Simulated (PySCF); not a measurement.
# SVWN5/6-31G(d) (spherical functions) run of C2H3FGaN (SMILES F[CH]1N=[CH][GaH]1)

Aim: the vertical ionisation energy of C2H3FGaN at SVWN5/6-31G* (spherical functions), from 2 runs. The job is set up through a Python script.

The calculation is run with PySCF 2.14.0.

**1. The molecule**

C2H3FGaN has 8 atoms, charge 0, and is taken as a singlet. As SMILES, `F[CH]1N=[CH][GaH]1`. Geometry: relaxed at PBE0-D4/def2-TZVP.

Bond lengths: F1–C2 1.370 Å, C2–N3 1.456 Å, N3–C4 1.281 Å, C2–Ga5 2.045 Å, C4–Ga5 1.992 Å, C2–H6 1.093 Å, C4–H7 1.091 Å, Ga5–H8 1.568 Å. Some angles: F1–C2–N3 111.4°, F1–C2–Ga5 120.1°, N3–C2–Ga5 87.3°, C2–N3–C4 109.0°, N3–C4–Ga5 94.6°, C2–Ga5–C4 67.1°, F1–C2–H6 107.7°, N3–C2–H6 109.0°, Ga5–C2–H6 119.0°, N3–C4–H7 119.1°.

**2. A single-point energy at SVWN5/6-31G(d) (spherical functions)**

File input.py:

```python
from pyscf import gto, dft

molecule = gto.M(
    atom='''
F     -3.989401    -0.054802     0.841684
C     -1.574142     0.874754     0.746064
N      0.181603    -0.747954     2.106478
C      2.151642    -1.097931     0.743796
Ga     0.603579     0.291018    -2.392960
H     -1.584346     2.743315     1.626298
H      3.775106    -2.071329     1.559780
H      0.610004    -0.045164    -5.336587
''',
    charge=0,
    spin=0,
    unit='bohr',
    max_memory=1860,
    basis='6-31g*',
    verbose=3,
)

myscf = dft.RKS(molecule)
myscf.xc = 'svwn'
myscf.conv_tol = 1e-10
myscf.grids.level = 5
myscf.kernel()
if not myscf.converged:
    myscf = myscf.newton().run(myscf.mo_coeff, myscf.mo_occ)

e_tot = myscf.e_tot
print('Final energy', e_tot)
```

Launch:

```bash
OMP_NUM_THREADS=1 python input.py
```

Standard output:

```text
converged SCF energy = -2152.29191638472
Final energy -2152.2919163847237
```

Wall time 15 s (1 thread of Arm Neoverse V2, shared host); peak memory 0.32 GiB.

**3. The doublet cation**

File job.py:

```python
from pyscf import gto, dft

mol = gto.M(
    atom='''
F       -2.111100      -0.029000       0.445400
C       -0.833000       0.462900       0.394800
N        0.096100      -0.395800       1.114700
C        1.138600      -0.581000       0.393600
Ga       0.319400       0.154000      -1.266300
H       -0.838400       1.451700       0.860600
H        1.997700      -1.096100       0.825400
H        0.322800      -0.023900      -2.824000
''',
    basis='6-31g*',
    spin=1,
    charge=1,
    max_memory=1860,
    verbose=4,
)

mf = dft.UKS(mol)
mf.xc = 'svwn'
mf.grids.level = 5
mf.conv_tol = 1e-10
mf.kernel()
if not mf.converged:
    mf = mf.newton().run(mf.mo_coeff, mf.mo_occ)

energy = mf.e_tot
print(f'total energy: {energy:.8f} hartree')
```

Launch:

```bash
OMP_NUM_THREADS=1 python job.py
```

Standard output:

```text
PySCF version 2.14.0

[... 128 lines left out ...]
converged SCF energy = -2151.96897039424  <S^2> = 0.75300707  2S+1 = 2.0030048
total energy: -2151.96897039 hartree
```

Wall time 33 s (1 thread of Arm Neoverse V2, shared host); peak memory 0.32 GiB.

**4. What came out**

Level: SVWN5/6-31G* (spherical functions).

```
                                          quantity           value
                    singlet C2H3FGaN: total energy  -2152.29192 Eh
                   singlet C2H3FGaN: dipole moment          2.21 D
                     singlet C2H3FGaN: HOMO energy        -5.60 eV
                     singlet C2H3FGaN: LUMO energy        -3.06 eV
                   singlet C2H3FGaN: HOMO–LUMO gap         2.54 eV
                      doublet cation: total energy  -2151.96897 Eh
doublet cation: HOMO energy (highest over α and β)       -12.46 eV
 doublet cation: LUMO energy (lowest over α and β)       -11.99 eV
                              doublet cation: ⟨S²⟩           0.753
vertical ionisation energy (to the doublet cation)        8.788 eV
```

The vertical ionisation energy comes to 8.79 eV (848 kJ/mol). The negative HOMO energy of the first species, 5.60 eV, lies 3.19 eV below that difference. Mulliken charges (singlet C2H3FGaN) run from -0.26 on Ga5 to +0.24 on C2. Mulliken charges (doublet cation) run from -0.17 on F1 to +0.29 on H7; they depend strongly on the basis.
